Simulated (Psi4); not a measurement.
# BHOF2 (SMILES OB(F)F): M06-2X/def2-SVPD, part 2 of 2

Psi4 1.11.

**3. The doublet cation: energy and gradient at UM06-2X/def2-SVPD**

job.dat

```
memory 2.2 GB

molecule system {
  1 2
  O      0.07300012     1.89114342     0.32939816
  B      0.19985743    -0.64715561     0.25928932
  F      1.38144649    -1.86493292     2.08002155
  F     -0.83059132    -1.98785960    -1.59366273
  H     -0.82371272     2.60880471    -1.07502740
  units au
  symmetry c1
  no_reorient
  no_com
}

set {
  basis def2-SVPD
  reference uks
  puream true
  e_convergence 1e-09
  d_convergence 1e-08
  scf_type pk
  dft_radial_points 99
  dft_spherical_points 590
  maxiter 100
}

gradient("m06-2x")
```

The run is started by

```bash
psi4 -n 1 job.dat job.out
```

job.out:

```text
Psi4 1.11 release

gradient() will perform analytic gradient computation.

   => Loading Basis Set <=

    Name: DEF2-SVPD
    Role: ORBITAL
    Keyword: BASIS

         ---------------------------------------------------------
                                   SCF
                              UKS Reference
                        1 Threads,   2098 MiB Core
         ---------------------------------------------------------

  ==> Geometry <==

    Molecular point group: c1
    Full point group: C1

    Geometry (in Bohr), charge = 1, multiplicity = 2:

       Center              X                  Y                   Z               Mass
    ------------   -----------------  -----------------  -----------------  -----------------
         O            0.073000120000     1.891143420000     0.329398160000    15.994914619570
         B            0.199857430000    -0.647155610000     0.259289320000    11.009305360000
         F            1.381446490000    -1.864932920000     2.080021550000    18.998403162730
         F           -0.830591320000    -1.987859600000    -1.593662730000    18.998403162730
         H           -0.823712720000     2.608804710000    -1.075027400000     1.007825032230

  Running in c1 symmetry.

  Rotational constants: A =      0.34247  B =      0.27526  C =      0.15260 [cm^-1]
  Rotational constants: A =  10266.91594  B =   8252.04965  C =   4574.93696 [MHz]
  Nuclear repulsion =  112.725598750141998

  Charge       = 1
  Multiplicity = 2
  Electrons    = 31
  Nalpha       = 16
  Nbeta        = 15

  ==> Algorithm <==

  SCF Algorithm Type is PK.
  DIIS enabled.
  MOM disabled.
  Fractional occupation disabled.
  Guess Type is SAD.
  Energy threshold   = 1.00e-09
  Density threshold  = 1.00e-08
  Integral threshold = 1.00e-12

  ==> Primary Basis <==

  Basis Set: DEF2-SVPD
    Blend: DEF2-SVPD
    Number of shells: 39
    Number of basis functions: 97
    Number of Cartesian functions: 105
    Spherical Harmonics?: true
    Max angular momentum: 2

  ==> DFT Potential <==

   => LibXC <=

    Version 7.1.2

   => Composite Functional: M06-2X <=

    Deriv               =              1
    GGA                 =           TRUE
    Meta                =           TRUE

    Exchange Hybrid     =           TRUE
    MP2 Hybrid          =          FALSE

   => Exchange Functionals <=

    1.0000   XC_HYB_MGGA_X_M06_2X

   => Exact (HF) Exchange <=

    0.5400               HF

   => Correlation Functionals <=

    1.0000   XC_MGGA_C_M06_2X

   => LibXC Density Thresholds  <==

    XC_MGGA_C_M06_2X:  1.00E-12
    XC_HYB_MGGA_X_M06_2X:  1.00E-15

   => Molecular Quadrature <=

    Radial Scheme          =       TREUTLER
    Pruning Scheme         =           NONE
    Nuclear Scheme         =       TREUTLER

    Blocking Scheme        =         OCTREE
    BS radius alpha        =              1
    Pruning alpha          =              1
    Radial Points          =             99
    Spherical Points       =            590
    Total Points           =         283254
    Total Blocks           =           2115
    Max Points             =            256
    Max Functions          =             96
    Weights Tolerance      =       1.00E-15

  ==> Integral Setup <==

  Using in-core PK algorithm.
   Calculation information:
      Number of atoms:                   5
      Number of AO shells:              39
      Number of primitives:             65
      Number of atomic orbitals:       105
      Number of basis functions:        97

      Integral cutoff                 1.00e-12
      Number of threads:                 1

  Performing in-core PK
  Using 22595762 doubles for integral storage.
  We computed 300982 shell quartets total.
  Whereas there are 304590 unique shell quartets.

  ==> DiskJK: Disk-Based J/K Matrices <==

    J tasked:                  Yes
    K tasked:                  Yes
    wK tasked:                  No
    Memory [MiB]:              675
    Schwarz Cutoff:          1E-12

  Cached 33.3% of DFT collocation blocks in 0.601 [GiB].

  Minimum eigenvalue in the overlap matrix is 5.1046867104E-04.
  Reciprocal condition number of the overlap matrix is 6.8116786363E-05.
    Using symmetric orthogonalization.

  ==> Pre-Iterations <==

  SCF Guess: Superposition of Atomic Densities via on-the-fly atomic UHF (no occupation information).

   -------------------------
    Irrep   Nso     Nmo
   -------------------------
     A         97      97
   -------------------------
    Total      97      97
   -------------------------

  ==> Iterations <==

                        Total Energy        Delta E     RMS |[F,P]|

   @UKS iter SAD:  -299.56552907281525   -2.99566e+02   0.00000e+00
   @UKS iter   1:  -299.65020309424386   -8.46740e-02   3.98357e-03 ADIIS/DIIS
   @UKS iter   2:  -299.64435847332777    5.84462e-03   4.63893e-03 ADIIS/DIIS
   @UKS iter   3:  -299.70954652965219   -6.51881e-02   6.61133e-04 ADIIS/DIIS
   @UKS iter   4:  -299.71127259803978   -1.72607e-03   2.22190e-04 ADIIS/DIIS
   @UKS iter   5:  -299.71180209606149   -5.29498e-04   1.16579e-04 ADIIS/DIIS
   @UKS iter   6:  -299.71194004305346   -1.37947e-04   6.41081e-05 DIIS
   @UKS iter   7:  -299.71198271369985   -4.26706e-05   2.88381e-05 DIIS
   @UKS iter   8:  -299.71199667514912   -1.39614e-05   1.02799e-05 DIIS
   @UKS iter   9:  -299.71199938013871   -2.70499e-06   2.54883e-06 DIIS
   @UKS iter  10:  -299.71199949000351   -1.09865e-07   6.42207e-07 DIIS
   @UKS iter  11:  -299.71199949697507   -6.97156e-09   3.41308e-07 DIIS
   @UKS iter  12:  -299.71199949961061   -2.63555e-09   1.98811e-07 DIIS
   @UKS iter  13:  -299.71199950080012   -1.18951e-09   9.93345e-08 DIIS
   @UKS iter  14:  -299.71199950112651   -3.26395e-10   3.02907e-08 DIIS
   @UKS iter  15:  -299.71199950114783   -2.13163e-11   1.18996e-08 DIIS
   @UKS iter  16:  -299.71199950115346   -5.62750e-12   9.51966e-09 DIIS
  Energy and wave function converged.

  ==> Post-Iterations <==

   Electrons on quadrature grid:
      Nalpha   =   16.0000002368 ; deviation = 2.368e-07
      Nbeta    =   15.0000001898 ; deviation = 1.898e-07
      Ntotal   =   31.0000004266 ; deviation = 4.266e-07

   @Spin Contamination Metric:   5.416541438E-03
   @S^2 Expected:                7.500000000E-01
   @S^2 Observed:                7.554165414E-01
   @S   Expected:                5.000000000E-01
   @S   Observed:                5.000000000E-01

    Orbital Energies [Eh]
    ---------------------

    Alpha Occupied:

       1A    -25.550513     2A    -25.546266     3A    -20.171578
       4A     -7.515769     5A     -1.656077     6A     -1.615862
       7A     -1.605449     8A     -1.108347     9A     -0.983552
      10A     -0.974624    11A     -0.932431    12A     -0.881353
      13A     -0.847325    14A     -0.822634    15A     -0.802233
      16A     -0.784883

    Alpha Virtual:

      17A     -0.231252    18A     -0.210920    19A     -0.156037
      20A     -0.109849    21A     -0.103834    22A     -0.070187
      23A     -0.057944    24A     -0.043398    25A     -0.034836
      26A     -0.009349    27A     -0.004199    28A      0.014552
      29A      0.032922    30A      0.059948    31A      0.069088
      32A      0.075437    33A      0.088495    34A      0.095573
      35A      0.139460    36A      0.142590    37A      0.147658
      38A      0.171896    39A      0.180750    40A      0.186496
      41A      0.211401    42A      0.245764    43A      0.266485
      44A      0.304543    45A      0.307469    46A      0.326291
      47A      0.346630    48A      0.376097    49A      0.381644
      50A      0.424106    51A      0.484105    52A      0.486207
      53A      0.522551    54A      0.545972    55A      0.590676
      56A      0.606768    57A      0.651770    58A      0.662545
      59A      0.688532    60A      0.754238    61A      0.794530
      62A      0.854694    63A      0.856554    64A      1.087881
      65A      1.096425    66A      1.175936    67A      1.211918
      68A      1.286127    69A      1.345685    70A      1.382368
      71A      1.403911    72A      1.415970    73A      1.443257
      74A      1.501945    75A      1.580652    76A      1.641484
      77A      1.667503    78A      1.717087    79A      1.748339
      80A      1.913526    81A      1.935437    82A      2.011545
      83A      2.518439    84A      2.614589    85A      2.713692
      86A      2.982848    87A      3.136443    88A      3.143541
      89A      3.162547    90A      3.168835    91A      3.211582
      92A      3.276222    93A      3.291948    94A      3.423981
      95A      3.569044    96A      3.696970    97A      3.775144

    Beta Occupied:

       1A    -25.548555     2A    -25.543608     3A    -20.154496
       4A     -7.516315     5A     -1.634916     6A     -1.599491
       7A     -1.557376     8A     -1.082008     9A     -0.951641
      10A     -0.927478    11A     -0.871108    12A     -0.849871
      13A     -0.817093    14A     -0.781513    15A     -0.777970

    Beta Virtual:

      16A     -0.572166    17A     -0.229559    18A     -0.186965
      19A     -0.154768    20A     -0.112455    21A     -0.103582
      22A     -0.071916    23A     -0.059796    24A     -0.043230
      25A     -0.035114    26A     -0.008125    27A     -0.002434
      28A      0.014227    29A      0.032980    30A      0.058013
      31A      0.059515    32A      0.075278    33A      0.085743
      34A      0.096749    35A      0.141040    36A      0.143790
      37A      0.150574    38A      0.169531    39A      0.180780
      40A      0.186764    41A      0.210344    42A      0.245342
      43A      0.263502    44A      0.301796    45A      0.304358
      46A      0.325833    47A      0.347773    48A      0.370073
      49A      0.377318    50A      0.424410    51A      0.480498
      52A      0.486500    53A      0.519900    54A      0.542657
      55A      0.590875    56A      0.606654    57A      0.659552
      58A      0.662114    59A      0.688503    60A      0.756746
      61A      0.794925    62A      0.857018    63A      0.911729
      64A      1.100225    65A      1.100484    66A      1.178042
      67A      1.219083    68A      1.289387    69A      1.349492
      70A      1.385280    71A      1.404922    72A      1.419565
      73A      1.445766    74A      1.496789    75A      1.585480
      76A      1.643806    77A      1.670054    78A      1.720921
      79A      1.753728    80A      1.916819    81A      1.942330
      82A      2.028872    83A      2.563418    84A      2.657381
      85A      2.745362    86A      3.014825    87A      3.139992
      88A      3.148180    89A      3.166269    90A      3.173895
      91A      3.215292    92A      3.278948    93A      3.295251
      94A      3.448103    95A      3.578308    96A      3.699220
      97A      3.780868

    Final Occupation by Irrep:
              A
    DOCC [    15 ]
    SOCC [     1 ]
    NA   [    16 ]
    NB   [    15 ]

  @UKS Final Energy:  -299.71199950115346

   => Energetics <=

    Nuclear Repulsion Energy =            112.7255987501419980
    One-Electron Energy =                -629.1773473596638269
    Two-Electron Energy =                 232.8216035955437064
    DFT Exchange-Correlation Energy =     -16.0818544871753595
    Empirical Dispersion Energy =           0.0000000000000000
    VV10 Nonlocal Energy =                  0.0000000000000000
    Total Energy =                       -299.7119995011534570

  UHF NO Occupations:
  HONO-2 :   14  A 1.9995420
  HONO-1 :   15  A 1.9982606
  HONO-0 :   16  A 1.0000000
  LUNO+0 :   17  A 0.0017394
  LUNO+1 :   18  A 0.0004580
  LUNO+2 :   19  A 0.0002463
  LUNO+3 :   20  A 0.0001808

Computation Completed

Properties will be evaluated at   0.000000,   0.000000,   0.000000 [a0]

Properties computed using the SCF density matrix

 Multipole Moments:

 ------------------------------------------------------------------------------------
     Multipole            Electronic (a.u.)      Nuclear  (a.u.)        Total (a.u.)
 ------------------------------------------------------------------------------------

 L = 1.  Multiply by 2.5417464519 to convert [e a0] to [Debye]
 Dipole X            :         -6.0100057            5.7172719           -0.2927337
 Dipole Y            :         21.5840181          -20.1729587            1.4110595
 Dipole Z            :         -7.5624490            7.2338339           -0.3286151
 Magnitude           :                                                    1.4780967

 ------------------------------------------------------------------------------------

	total time  =         73 seconds =       1.22 minutes

         ------------------------------------------------------------
                                   SCF GRAD
         ------------------------------------------------------------

  ==> Geometry <==

    Molecular point group: c1
    Full point group: C1

    Geometry (in Bohr), charge = 1, multiplicity = 2:

       Center              X                  Y                   Z               Mass
    ------------   -----------------  -----------------  -----------------  -----------------
         O            0.073000120000     1.891143420000     0.329398160000    15.994914619570
         B            0.199857430000    -0.647155610000     0.259289320000    11.009305360000
         F            1.381446490000    -1.864932920000     2.080021550000    18.998403162730
         F           -0.830591320000    -1.987859600000    -1.593662730000    18.998403162730
         H           -0.823712720000     2.608804710000    -1.075027400000     1.007825032230

  Nuclear repulsion =  112.725598750141998

  ==> Basis Set <==

  Basis Set: DEF2-SVPD
    Blend: DEF2-SVPD
    Number of shells: 39
    Number of basis functions: 97
    Number of Cartesian functions: 105
    Spherical Harmonics?: true
    Max angular momentum: 2

  ==> DirectJKGrad: Integral-Direct SCF Gradients <==

    Gradient:                    1
    J tasked:                  Yes
    K tasked:                  Yes
    wK tasked:                  No
    Integrals threads:           1
    Schwarz Cutoff:          1E-12

  ==> DFT Potential <==

   => LibXC <=

    Version 7.1.2

   => Composite Functional: M06-2X <=

    Deriv               =              1
    GGA                 =           TRUE
    Meta                =           TRUE

    Exchange Hybrid     =           TRUE
    MP2 Hybrid          =          FALSE

   => Exchange Functionals <=

    1.0000   XC_HYB_MGGA_X_M06_2X

   => Exact (HF) Exchange <=

    0.5400               HF

   => Correlation Functionals <=

    1.0000   XC_MGGA_C_M06_2X

   => LibXC Density Thresholds  <==

    XC_MGGA_C_M06_2X:  1.00E-12
    XC_HYB_MGGA_X_M06_2X:  1.00E-15

   => Molecular Quadrature <=

    Radial Scheme          =       TREUTLER
    Pruning Scheme         =           NONE
    Nuclear Scheme         =       TREUTLER

    Blocking Scheme        =         OCTREE
    BS radius alpha        =              1
    Pruning alpha          =              1
    Radial Points          =             99
    Spherical Points       =            590
    Total Points           =         283254
    Total Blocks           =           2115
    Max Points             =            256
    Max Functions          =             96
    Weights Tolerance      =       1.00E-15

  -Total Gradient:
     Atom            X                  Y                   Z
    ------   -----------------  -----------------  -----------------
       1       -0.009778379940    -0.076285411607    -0.024586747295
       2       -0.013646490690     0.167698475123    -0.004079939779
       3        0.011985562063    -0.030933287649     0.016417346122
       4       -0.008206731054    -0.035772680704    -0.017525069243
       5        0.019615123499    -0.024774608556     0.029715802891

	total time  =         10 seconds =       0.17 minutes

    Psi4 run time: 0:01:22.85
```

Run time: 85 s. Hardware: 1 thread of Intel Xeon Platinum 8259CL at 2.50GHz (Skylake/Cascade Lake), shared host; peak memory 1 GiB.

**4. Summary of results**

The summary covers parts 1 to 2.

At M06-2X/def2-SVPD:

```
                                          quantity          value
                       singlet BHOF2: total energy  -300.23293 Eh
                      singlet BHOF2: dipole moment         2.02 D
                        singlet BHOF2: HOMO energy      -12.62 eV
                        singlet BHOF2: LUMO energy        0.00 eV
                      singlet BHOF2: HOMO–LUMO gap       12.62 eV
                      doublet cation: total energy  -299.71200 Eh
doublet cation: HOMO energy (highest over α and β)      -21.17 eV
 doublet cation: LUMO energy (lowest over α and β)      -15.57 eV
                              doublet cation: ⟨S²⟩          0.755
          doublet cation: largest force on an atom     8.654 eV/Å
vertical ionisation energy (to the doublet cation)      14.175 eV
```

What this shows: The vertical ionisation energy comes to 14.18 eV (327 kcal/mol). The negative HOMO energy of the first species, 12.62 eV, lies 1.56 eV below that difference.
